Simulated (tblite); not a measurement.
# C4H12FOSi: the cost of one run

Computed with tblite 0.8.0 and PySCF 2.14.0; each step states its level. No surroundings beyond the atoms listed, unless a continuum is named. Atoms count from 0, parts from 1.

### Step 1. The system as given

19 atoms, charge 1, multiplicity 1; geometry: rigid parts in contact. Parts: 1 = atoms 0–16, `C[Si+](C)CCO`, charge 1; 2 = atoms 17–18, `F`, charge 0.

### Step 2. Search for minima with GFN2-xTB

Job settings and geometry (Å):

```
{"job": {"kind": "dock", "xc": "GFN2-xTB", "basis": "xTB"}, "charge": 1, "multiplicity": 1, "parts": [{"atoms": "0-16", "charge": 1, "multiplicity": 1}, {"atoms": "17-18", "charge": 0, "multiplicity": 1}]}
C     -1.746797    -1.328827    -0.001508
Si    -0.500961     0.057550     0.279315
C     -1.021839     1.871638     0.255448
C      1.243422    -0.375117     0.943741
C      1.901537    -0.334631    -0.432971
O      0.731349    -0.149776    -1.252437
H     -1.262459    -2.289313    -0.172233
H     -2.398504    -1.441517     0.861078
H     -2.386534    -1.123441    -0.857970
H     -1.637764     2.105052     1.120402
H     -0.170241     2.551088     0.272853
H     -1.616129     2.105176    -0.626553
H      1.672211     0.345187     1.634546
H      1.317599    -1.354348     1.408946
H      2.588758     0.503371    -0.552328
H      2.403282    -1.262064    -0.711500
H      0.883069     0.119974    -2.168828
F      1.015742     2.195347    -2.487137
H      1.603635     2.839191    -2.817807
```

Method: GFN2-xTB search for minima from random contacts, gas phase.

Started as:

```bash
OMP_NUM_THREADS=1 python cluster_run.py task.json out
```

The driver reads the jobs from task.json and runs them one after another.

**Question.** How long does this first job take on 1 thread of Intel Xeon 6975P-C, shared host?

About 23 s.
